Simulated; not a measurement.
# GaB10: one candidate of a structure search, part 2 of 2

Aim: relax a trial structure of GaB10 and see where it ends.

DFT PBE, scalar-relativistic, plane waves, PAW.

## (4) Relaxation on the finer mesh

The end of the coarse run is made exact in the group found at a tolerance of 0.06 Å and reduced to its primitive cell.

input.yaml reads:

```yaml
crystal:
  lattice:
    - [5.179428965, 0.0, 0.0]
    - [0.0, 5.179428965, 0.0]
    - [0.0, 0.0, 5.179428965]
  atoms:
    - { symbol: Ga, position: [0.0, 0.0, 0.0] }
    - { symbol: B, position: [0.0, 0.5, 0.5] }
    - { symbol: B, position: [0.5, 0.0, 0.5] }
    - { symbol: B, position: [0.5, 0.5, 0.0] }
    - { symbol: B, position: [0.3596262845, 0.0, 0.0] }
    - { symbol: B, position: [0.6403737155, 0.0, 0.0] }
    - { symbol: B, position: [0.0, 0.3596262845, 0.0] }
    - { symbol: B, position: [0.0, 0.6403737155, 0.0] }
    - { symbol: B, position: [0.0, 0.0, 0.3596262845] }
    - { symbol: B, position: [0.0, 0.0, 0.6403737155] }
    - { symbol: B, position: [0.5, 0.5, 0.5] }
basis:
  ecutwfc: 420
kpoints:
  mp_grid: { grid: [8, 8, 8] }
hamiltonian:
  xc: pbe
scf:
  occupations: { method: gaussian, width: 0.1 }
output:
  forces: true
  stress: true
  eigenvalues: true
relax:
  adjacent_minimum: "off"
  f_tol: 0.01
  max_steps: 80
  cell: { stress_tol: 0.05 }
```

Started as:

```sh
> dft run input.yaml --threads 1 --pin off --max-ram 2048MiB --backend cpu --events-out ev --progress --plain --runs-dir out
```

Output:

```text
Warning: RAYON_NUM_THREADS=1 ignored (pool sized by the plan → 1); use --threads N
Engine: dft, aarch64-unknown-linux-gnu
Pseudopotentials: kind: paw
Pseudopotential: Ga, paw, valence charge 13, recommended cutoff 420 eV (normal), Ga.paw
Pseudopotential: B, paw, valence charge 3, recommended cutoff 420 eV (normal), B.paw
Functional definition: PBE
  parameter kappa = 0.804
  parameter beta = 0.06672455060314922
  exchange = pbe_x(kappa = kappa, mu = beta*pi^2/3)
  correlation = pbe_c(beta = beta)
Crystal: 11 atoms, lattice volume = 138.946 Å³
Basis set: ecut = 420 eV, 2721 PW (Γ), exchange–correlation on 72×72×72 points (8 copies of the dense FFT grid, shifted against one another)
Bands: 33, of which v1, the nominal top of the filled ones, is band 22 counted from 1 (21 counted from 0)
Symmetry: 48 space group operations
Space group: Pm-3m (ITA 221), of the structure as read, at distance tolerance 5.2e-5 Å
k-points: 35 of 512
Non-local potential: Ga, projectors of the file, l = 0: 2, l = 1: 2, l = 2: 3, l = 3: 1
Non-local potential: B, projectors of the file, l = 0: 2, l = 1: 2, l = 2: 1
PAW form: soft (Blöchl's): semilocal exchange-correlation on the pseudo side does not see the compensation charge
PAW one-centre angular grid: Ga, 590 points (default); XC on 64 Gauss nodes
PAW one-centre angular grid: B, 110 points (default); XC on 64 Gauss nodes
Initial density: superposition of atomic densities (neutral atoms: chi_scale 0, normalization atom), corrected by the library's trained network
Initial wavefunctions: pseudopotential atomic-orbital guess
Functional: x = pbe(κ = 0.804, μ = 0.2195149727645171), c = pbe(β = 0.06672455060314922)
SCF iter   1: F=—  HF=-5313.466148 eV  |F-HF|=—  |Δ(HF+E_count)|=         —  Δρ=1.77e-2  dr2=1.25e0  ethr=1.77e-3  ⟨swp⟩=6.0  Hψ=5076  notcnv=0  defer=3
preconditioner: auto → Kerker (q_TF=auto, 2.244 Å⁻¹)  [metal: Δε(μ)=0.030 eV  Ē_g=9.837 eV  σ=0.100 eV  W_gap=0.17  n_scr=26 (ndim 8)  ℏωp=20.7 eV  f_vac=0.000  D(μ)=4.00/eV (n_scr^D=26)]
SCF iter   2: F=—  HF=-5313.272547 eV  |F-HF|=—  |Δ(HF+E_count)|=   1.94e-1  Δρ=7.34e-3  dr2=2.00e-1  ethr=1.77e-3  ⟨swp⟩=3.0  Hψ=2285  notcnv=0  defer=112
SCF iter   3: F=—  HF=-5313.220709 eV  |F-HF|=—  |Δ(HF+E_count)|=   5.18e-2  Δρ=4.63e-3  dr2=5.52e-2  ethr=4.64e-4  ⟨swp⟩=2.0  Hψ=1955  notcnv=0  defer=149
SCF iter   4: F=—  HF=-5313.204222 eV  |F-HF|=—  |Δ(HF+E_count)|=   1.65e-2  Δρ=1.66e-3  dr2=3.27e-3  ethr=1.28e-4  ⟨swp⟩=2.1  Hψ=2042  notcnv=0  defer=147
SCF iter   5: F=—  HF=-5313.203417 eV  |F-HF|=—  |Δ(HF+E_count)|=   8.04e-4  Δρ=6.64e-4  dr2=5.22e-4  ethr=7.62e-6  ⟨swp⟩=2.2  Hψ=1616  notcnv=0  defer=147
SCF iter   6: F=—  HF=-5313.203533 eV  |F-HF|=—  |Δ(HF+E_count)|=   1.16e-4  Δρ=1.38e-4  dr2=3.02e-5  ethr=1.21e-6  ⟨swp⟩=2.7  Hψ=1766  notcnv=0  defer=147
SCF iter   7: F=—  HF=-5313.203521 eV  |F-HF|=—  |Δ(HF+E_count)|=   1.23e-5  Δρ=4.72e-5  dr2=2.61e-6  ethr=7.03e-8  ⟨swp⟩=2.6  Hψ=1873  notcnv=0  defer=148
SCF iter   8: F=—  HF=-5313.203524 eV  |F-HF|=—  |Δ(HF+E_count)|=   3.02e-6  Δρ=1.72e-5  dr2=4.45e-7  ethr=6.08e-9  ⟨swp⟩=2.0  Hψ=1744  notcnv=0  defer=148
SCF iter   9: F=-5313.203524 eV  HF=-5313.203524 eV  |F-HF|=9.33e-9  |Δ(HF+E_count)|=   2.19e-7  Δρ=3.37e-6  dr2=1.39e-8  ethr=2.33e-10  ⟨swp⟩=11.7  Hψ=5436  notcnv=0
SCF 1 converged in 9 iterations: F = -5313.203524 eV  dr2 = 1.39e-8
relax step   1: F+E_penalty+E_count = -5313.20352446 eV  Δ(F+E_penalty+E_count) = +0.000e0 eV  max|allowed force component| = 3.062e-2 eV/Å  Δτ_max = 0.0000 Å  P = -0.449 GPa  Ω = 138.946 Å³  (9 SCF iters, dr2 threshold 1.00e-7 eV, accepted)
Crystal: 11 atoms, lattice volume = 138.559 Å³
Initial density: handed on by an earlier stage of this run
Initial wavefunctions: those handed on with the density
iter 1 solved again at ethr=1.45e-6 eV; its pass at ethr=3.10e-3 eV (dr2=6.24e-4 eV) is discarded
SCF iter   1: F=—  HF=-5313.204842 eV  |F-HF|=—  |Δ(HF+E_count)|=         —  Δρ=5.10e-4  dr2=6.13e-4  ethr=1.45e-6  ⟨swp⟩=1.1  Hψ=4930  notcnv=0
preconditioner: auto → Kerker (q_TF=auto, 2.245 Å⁻¹)  [metal: Δε(μ)=0.050 eV  Ē_g=10.123 eV  σ=0.100 eV  W_gap=0.28  n_scr=26 (ndim 8)  ℏωp=20.7 eV  f_vac=0.000  D(μ)=4.04/eV (n_scr^D=26)]
SCF iter   2: F=—  HF=-5313.204706 eV  |F-HF|=—  |Δ(HF+E_count)|=   1.36e-4  Δρ=1.77e-4  dr2=5.73e-5  ethr=1.43e-6  ⟨swp⟩=2.2  Hψ=1372  notcnv=0
SCF iter   3: F=—  HF=-5313.204672 eV  |F-HF|=—  |Δ(HF+E_count)|=   3.42e-5  Δρ=8.08e-5  dr2=8.69e-6  ethr=1.33e-7  ⟨swp⟩=2.1  Hψ=1835  notcnv=0
SCF iter   4: F=—  HF=-5313.204670 eV  |F-HF|=—  |Δ(HF+E_count)|=   2.07e-6  Δρ=3.39e-5  dr2=1.43e-6  ethr=2.02e-8  ⟨swp⟩=2.1  Hψ=1820  notcnv=0
SCF iter   5: F=-5313.204670 eV  HF=-5313.204670 eV  |F-HF|=8.06e-8  |Δ(HF+E_count)|=   2.88e-7  Δρ=1.40e-5  dr2=2.67e-7  ethr=1.17e-9  ⟨swp⟩=6.5  Hψ=5114  notcnv=0
SCF 2 converged in 5 iterations: F = -5313.204670 eV  dr2 = 2.67e-7
relax step   2: F+E_penalty+E_count = -5313.20466994 eV  Δ(F+E_penalty+E_count) = -1.145e-3 eV  max|allowed force component| = 5.421e-4 eV/Å  Δτ_max = 0.0001 Å  P = -0.230 GPa  Ω = 138.559 Å³  energy of the carried Pulay correction = +3.113e-4 eV  (5 SCF iters, dr2 threshold 5.04e-7 eV, accepted)
Crystal: 11 atoms, lattice volume = 138.115 Å³
iter 1 solved again at ethr=1.15e-6 eV; its pass at ethr=3.10e-3 eV (dr2=4.96e-4 eV) is discarded
SCF iter   1: F=—  HF=-5313.205466 eV  |F-HF|=—  |Δ(HF+E_count)|=         —  Δρ=4.83e-4  dr2=4.77e-4  ethr=1.15e-6  ⟨swp⟩=1.2  Hψ=4904  notcnv=0
preconditioner: auto → Kerker (q_TF=auto, 2.246 Å⁻¹)  [metal: Δε(μ)=0.053 eV  Ē_g=10.142 eV  σ=0.100 eV  W_gap=0.29  n_scr=26 (ndim 8)  ℏωp=20.7 eV  f_vac=0.000  D(μ)=4.01/eV (n_scr^D=26)]
SCF iter   2: F=—  HF=-5313.205359 eV  |F-HF|=—  |Δ(HF+E_count)|=   1.07e-4  Δρ=1.68e-4  dr2=4.80e-5  ethr=1.11e-6  ⟨swp⟩=2.5  Hψ=1724  notcnv=0
SCF iter   3: F=—  HF=-5313.205331 eV  |F-HF|=—  |Δ(HF+E_count)|=   2.77e-5  Δρ=8.50e-5  dr2=8.78e-6  ethr=1.12e-7  ⟨swp⟩=2.2  Hψ=1824  notcnv=0
SCF iter   4: F=—  HF=-5313.205329 eV  |F-HF|=—  |Δ(HF+E_count)|=   1.65e-6  Δρ=3.58e-5  dr2=1.72e-6  ethr=2.04e-8  ⟨swp⟩=2.2  Hψ=1856  notcnv=0
SCF iter   5: F=—  HF=-5313.205329 eV  |F-HF|=—  |Δ(HF+E_count)|=   2.59e-8  Δρ=1.52e-5  dr2=3.27e-7  ethr=4.00e-9  ⟨swp⟩=2.0  Hψ=1446  notcnv=0
SCF iter   6: F=-5313.205330 eV  HF=-5313.205330 eV  |F-HF|=5.94e-9  |Δ(HF+E_count)|=   1.37e-7  Δρ=2.53e-6  dr2=1.01e-8  ethr=3.07e-10  ⟨swp⟩=6.1  Hψ=4658  notcnv=0
SCF 3 converged in 6 iterations: F = -5313.205330 eV  dr2 = 1.01e-8
relax step   3: F+E_penalty+E_count = -5313.20532952 eV  Δ(F+E_penalty+E_count) = -6.596e-4 eV  max|allowed force component| = 1.135e-2 eV/Å  Δτ_max = 0.0003 Å  P = +0.006 GPa  Ω = 138.115 Å³  energy of the carried Pulay correction = +6.696e-4 eV  (6 SCF iters, dr2 threshold 1.32e-7 eV, accepted)
Crystal: 11 atoms, lattice volume = 138.134 Å³
iter 1 solved again at ethr=4.98e-9 eV; its pass at ethr=3.10e-3 eV (dr2=2.14e-6 eV) is discarded
SCF iter   1: F=—  HF=-5313.205331 eV  |F-HF|=—  |Δ(HF+E_count)|=         —  Δρ=3.64e-5  dr2=2.18e-6  ethr=4.98e-9  ⟨swp⟩=1.9  Hψ=5044  notcnv=0
preconditioner: auto → Kerker (q_TF=auto, 2.246 Å⁻¹)  [metal: Δε(μ)=0.053 eV  Ē_g=10.144 eV  σ=0.100 eV  W_gap=0.29  n_scr=26 (ndim 8)  ℏωp=20.7 eV  f_vac=0.000  D(μ)=4.04/eV (n_scr^D=26)]
SCF iter   2: F=—  HF=-5313.205319 eV  |F-HF|=—  |Δ(HF+E_count)|=   1.25e-5  Δρ=1.58e-5  dr2=2.90e-7  ethr=4.98e-9  ⟨swp⟩=1.1  Hψ=1160  notcnv=0
SCF iter   3: F=—  HF=-5313.205318 eV  |F-HF|=—  |Δ(HF+E_count)|=   7.82e-8  Δρ=4.26e-6  dr2=1.72e-8  ethr=6.74e-10  ⟨swp⟩=2.6  Hψ=1873  notcnv=0
SCF iter   4: F=-5313.205318 eV  HF=-5313.205318 eV  |F-HF|=1.09e-8  |Δ(HF+E_count)|=   2.98e-9  Δρ=2.58e-6  dr2=6.86e-9  ethr=1.87e-11  ⟨swp⟩=5.5  Hψ=4162  notcnv=0
SCF 4 converged in 4 iterations: F = -5313.205318 eV  dr2 = 6.86e-9
relax step   4: F+E_penalty+E_count = -5313.20531846 eV  Δ(F+E_penalty+E_count) = +1.106e-5 eV  max|allowed force component| = 3.200e-3 eV/Å  Δτ_max = 0.0002 Å  P = +0.002 GPa  Ω = 138.134 Å³  energy of the carried Pulay correction = +6.544e-4 eV  (4 SCF iters, dr2 threshold 8.05e-9 eV, accepted)
Initial wavefunctions: pseudopotential atomic-orbital guess (no wavefunctions were taken with the density)
iter 1 solved again at ethr=2.10e-7 eV; its pass at ethr=3.10e-3 eV (dr2=9.05e-5 eV) is discarded
SCF iter   1: F=—  HF=-5313.204647 eV  |F-HF|=—  |Δ(HF+E_count)|=         —  Δρ=1.08e-5  dr2=3.37e-8  ethr=2.10e-7  ⟨swp⟩=3.3  Hψ=7937  notcnv=0
eigensolver tolerance schedule: the retry pair's looser diagonalisation over-reported the residual by 2683.21 of it (diagonalisation noise at 0.22 of the residual, at the tolerance the schedule requests for it); recorded, not acted on — ethr = c·dr2/N_el stays at c = 1.0e-1
preconditioner: auto → Kerker (q_TF=auto, 2.246 Å⁻¹)  [metal: Δε(μ)=0.053 eV  Ē_g=10.143 eV  σ=0.100 eV  W_gap=0.29  n_scr=26 (ndim 8)  ℏωp=20.7 eV  f_vac=0.000  D(μ)=4.04/eV (n_scr^D=26)]
SCF iter   2: F=—  HF=-5313.204634 eV  |F-HF|=—  |Δ(HF+E_count)|=   1.27e-5  Δρ=5.57e-6  dr2=5.13e-9  ethr=7.84e-11  ⟨swp⟩=2.9  Hψ=2408  notcnv=0
SCF iter   3: F=—  HF=-5313.204634 eV  |F-HF|=—  |Δ(HF+E_count)|=   3.94e-8  Δρ=2.76e-6  dr2=2.07e-9  ethr=1.19e-11  ⟨swp⟩=2.0  Hψ=1902  notcnv=0
SCF iter   4: F=-5313.204634 eV  HF=-5313.204634 eV  |F-HF|=1.91e-11  |Δ(HF+E_count)|=   9.94e-9  Δρ=2.61e-7  dr2=6.50e-11  ethr=1.00e-12  ⟨swp⟩=6.1  Hψ=5456  notcnv=0
SCF 5 converged in 4 iterations: F = -5313.204634 eV  dr2 = 6.50e-11
relax step   5: F+E_penalty+E_count = -5313.20463406 eV  Δ(F+E_penalty+E_count) = +6.844e-4 eV  max|allowed force component| = 3.237e-3 eV/Å  Δτ_max = 0.0000 Å  P = -0.005 GPa  Ω = 138.134 Å³  stress off target by 4.60e-3 GPa  SCF on the basis re-selected at this cell (its energy is not comparable with the rows above)  (4 SCF iters)
basis re-selected at this cell: Δ(F+E_penalty+E_count) = +6.844e-4 eV, ΔP = -0.006 GPa vs the last step (what re-selecting the basis moved, of the pressure what is left beyond the Pulay correction that the steps carried, after the strain that the cell walked since its last selection, with what the two solves' SCF thresholds leave and, on support functions, any second-order correction that the steps lacked; it is no measure of the basis error at this ecutwfc). This SCF's stress stands 4.60e-3 GPa from its target on what of the cell is left free (relax.cell.stress_tol is 5.00e-2 GPa) and its largest allowed force component is 3.24e-3 eV/Å (relax.f_tol is 1.00e-2 eV/Å): within both
SCF converged after 4 iterations
Free energy (F): -5313.204634 eV
Harris-Foulkes:  -5313.204634 eV  (|F-HF|=1.91e-11)
Internal energy: -5313.184432 eV  (E = F + TS)
E sigma→0 (E₀):  -5313.194533 eV
Entropy (-TS):   -0.020203 eV (-1.837 meV/atom)
Fermi energy:    5.001384 eV
--- Per-component energies (eV) ---
  E_band       = -119.316557
  E_kinetic    = 521.861943
  E_local      = -3166.032755  (includes V_loc(G=0)·N_el)
  E_nonlocal   = 553.085126
  E_hartree    = 1395.985904
  E_xc         = -365.992340
  E_vxc        = -406.887143  (∫ρ·V_xc dr)
  E_paw        = -2759.915599  (= ΣΔE_a)
  E_vpaw       = -413.315437  (= ΣTr[D̂ρ^β])
  E_aug_tail   = -0.000165  (compensation charges beyond the density's cutoff)
  E_ewald      = -1492.176547
  E_smearing   = -0.020203  (= −TS)
  E_closure    = -0.000000  (closes the sum)
  Σ components = -5313.204634   (vs F -5313.204634, Δ=0.00e0)
--- Forces (eV/Å), atoms counted from 1 ---
  atom   1  Ga     0.00000000    -0.00000000     0.00000000
  atom   2  B      0.00000000    -0.00000000    -0.00000000
  atom   3  B      0.00000000    -0.00000000     0.00000000
  atom   4  B     -0.00000000    -0.00000000     0.00000000
  atom   5  B     -0.00323718    -0.00000000     0.00000000
  atom   6  B      0.00323718     0.00000000    -0.00000000
  atom   7  B     -0.00000000    -0.00323718    -0.00000000
  atom   8  B      0.00000000     0.00323718     0.00000000
  atom   9  B      0.00000000     0.00000000    -0.00323718
  atom  10  B     -0.00000000    -0.00000000     0.00323718
  atom  11  B     -0.00000000     0.00000000     0.00000000
  max |Σ_I F_I| component: 2.79e-17 eV/Å
--- Stress (GPa, compression-positive) ---
       -0.004604      -0.000000       0.000000
       -0.000000      -0.004604      -0.000000
        0.000000      -0.000000      -0.004604
  P = ⅓ Tr σ = -0.0046 GPa (-0.046 kbar)
--- Band table (eV; the first three rows and the last of 35) ---
  k-point 0: bands = ["-12.0147", "-12.0147", "-11.5582", "-11.5582", "-11.5582", "-7.9340", "-3.2755", "-3.2755", "-3.2636", "-2.1329", "-2.1329", "-2.1329", "-0.2486", "1.6071", "1.6071", "2.8455", "2.8455", "2.8455", "2.8500", "2.8500", "2.8500", "4.8527", "5.5734", "5.5734", "5.5734", "5.9946", "5.9946", "5.9946", "7.3410", "7.3410", "9.8030", "9.8030", "9.8030"]
  k-point 1: bands = ["-12.0146", "-12.0142", "-11.5586", "-11.5586", "-11.5582", "-7.8940", "-3.7497", "-3.2489", "-3.2307", "-2.0936", "-2.0936", "-1.5656", "-0.3608", "1.1939", "1.4585", "2.5808", "2.5808", "2.8994", "2.8994", "3.2374", "3.4013", "4.3928", "5.3721", "5.3721", "6.0086", "6.1622", "6.5075", "6.5075", "7.1271", "7.3301", "9.4907", "9.8362", "9.8362"]
  k-point 2: bands = ["-12.0145", "-12.0130", "-11.5597", "-11.5597", "-11.5581", "-7.7877", "-4.4140", "-3.1805", "-3.1309", "-1.9917", "-1.9917", "-0.7076", "-0.5965", "0.6134", "1.3274", "2.0601", "2.0601", "3.0430", "3.0430", "3.7477", "4.1284", "4.3958", "5.0447", "5.0447", "6.0433", "6.5754", "7.0941", "7.2812", "7.5520", "7.5520", "8.7361", "9.6656", "9.9343"]
  k-point 34: bands = ["-12.0092", "-12.0092", "-11.5646", "-11.5646", "-11.5646", "-7.0008", "-4.4238", "-4.4238", "-4.4238", "-1.5461", "-1.5461", "-1.5461", "-0.7271", "0.7366", "0.7366", "0.7366", "5.2223", "5.2223", "5.2223", "5.2874", "5.2874", "5.8074", "5.8074", "5.8074", "6.6493", "6.6493", "6.6493", "7.1617", "7.1617", "7.1617", "7.4686", "7.4686", "8.4574"]
--- Relaxed structure (4 steps of the walk, 4 accepted, 1 SCFs on fresh bases) ---
  F+E_penalty+E_count = -5313.20463406 eV   max|allowed force component| = 3.237e-3 eV/Å   (the final SCF, on the basis selected at the relaxed cell)
  cell:  # Å, volume = 138.1338 Å³
    - [5.169319433425054, -7.623472696532808e-35, -8.024708101613481e-36]
    - [-2.808647835564719e-35, 5.169319433425054, 0.0]
    - [-8.024708101613481e-36, 0.0, 5.169319433425054]
  atoms:
    - { symbol: Ga, position: [1.42723987328095e-21, 3.805972995415563e-21, 9.514932488538918e-22] }
    - { symbol: B, position: [1.4272398732808075e-21, 0.5, 0.5] }
    - { symbol: B, position: [0.5, 3.805972995415844e-21, 0.5] }
    - { symbol: B, position: [0.5, 0.5, 9.514932488540227e-22] }
    - { symbol: B, position: [0.3596252330731158, 3.805972995415436e-21, 9.514932488539093e-22] }
    - { symbol: B, position: [0.6403747669268843, 3.805972995415621e-21, 9.514932488539536e-22] }
    - { symbol: B, position: [1.4272398732807192e-21, 0.3596252330731158, 9.5149324885389e-22] }
    - { symbol: B, position: [1.427239873280386e-21, 0.6403747669268843, 9.51493248853934e-22] }
    - { symbol: B, position: [1.4272398732802432e-21, 3.805972995415714e-21, 0.3596252330731158] }
    - { symbol: B, position: [1.427239873280124e-21, 3.80597299541575e-21, 0.6403747669268843] }
    - { symbol: B, position: [0.5, 0.5, 0.5] }
```

Run time: 62 s. Hardware: 1 thread of Arm Neoverse V1, shared host; peak memory 0.44 GiB.

Step by step:

| step | E - E(step 1) (eV/cell) | largest force component (eV/Å) | pressure (GPa) | volume (Å³) |
| --- | --- | --- | --- | --- |
| 1 | 0.0000 | 0.0306 | -0.45 | 138.95 |
| 2 | -0.0011 | 0.0005 | -0.23 | 138.56 |
| 3 | -0.0018 | 0.0114 | 0.01 | 138.12 |
| 4 | -0.0018 | 0.0032 | 0.00 | 138.13 |
| 5 | -0.0011 | 0.0032 | 0.00 | 138.13 |

Step 1 is the start. Step 5 repeats the geometry before it on a plane-wave basis chosen anew for that cell, so its energy need not be comparable with the rows above.

|  | before | after | change |
| --- | --- | --- | --- |
| a (Å) | 5.179 | 5.169 | -0.2 % |
| b (Å) | 5.179 | 5.169 | -0.2 % |
| c (Å) | 5.179 | 5.169 | -0.2 % |
| volume (Å³/atom) | 12.63 | 12.56 | -0.6 % |
| shortest distance (Å) | 1.454 | 1.451 | -0.2 % |
| space group (0.01 Å) | Pm-3m | Pm-3m | same |

Forces and stress were held to the start's 48 operations: a distortion of lower symmetry was not tested.

## (5) Outcome

This closing draws on all 2 parts. Changes of volume or cell count from the first structure of part 1.

| quantity | value |
| --- | --- |
| symmetry at the end (tolerance 0.05 Å) | space group Pm-3m (No. 221) |
| conventional cell | a = 5.169 Å, b = 5.169 Å, c = 5.169 Å, α = 90.00°, β = 90.00°, γ = 90.00° |
| volume | 12.56 Å³/atom |
| energy over the elements | +2.63 eV/atom |
| gap on the mesh | none (metal) |

In words: The space group Pm-3m (No. 221) is kept, and the volume per atom grows by 40.6 % from the first guess. With a positive formation energy it can't be a ground state. No finished test with a distortion of lower symmetry is shown, so the end may be a saddle point.
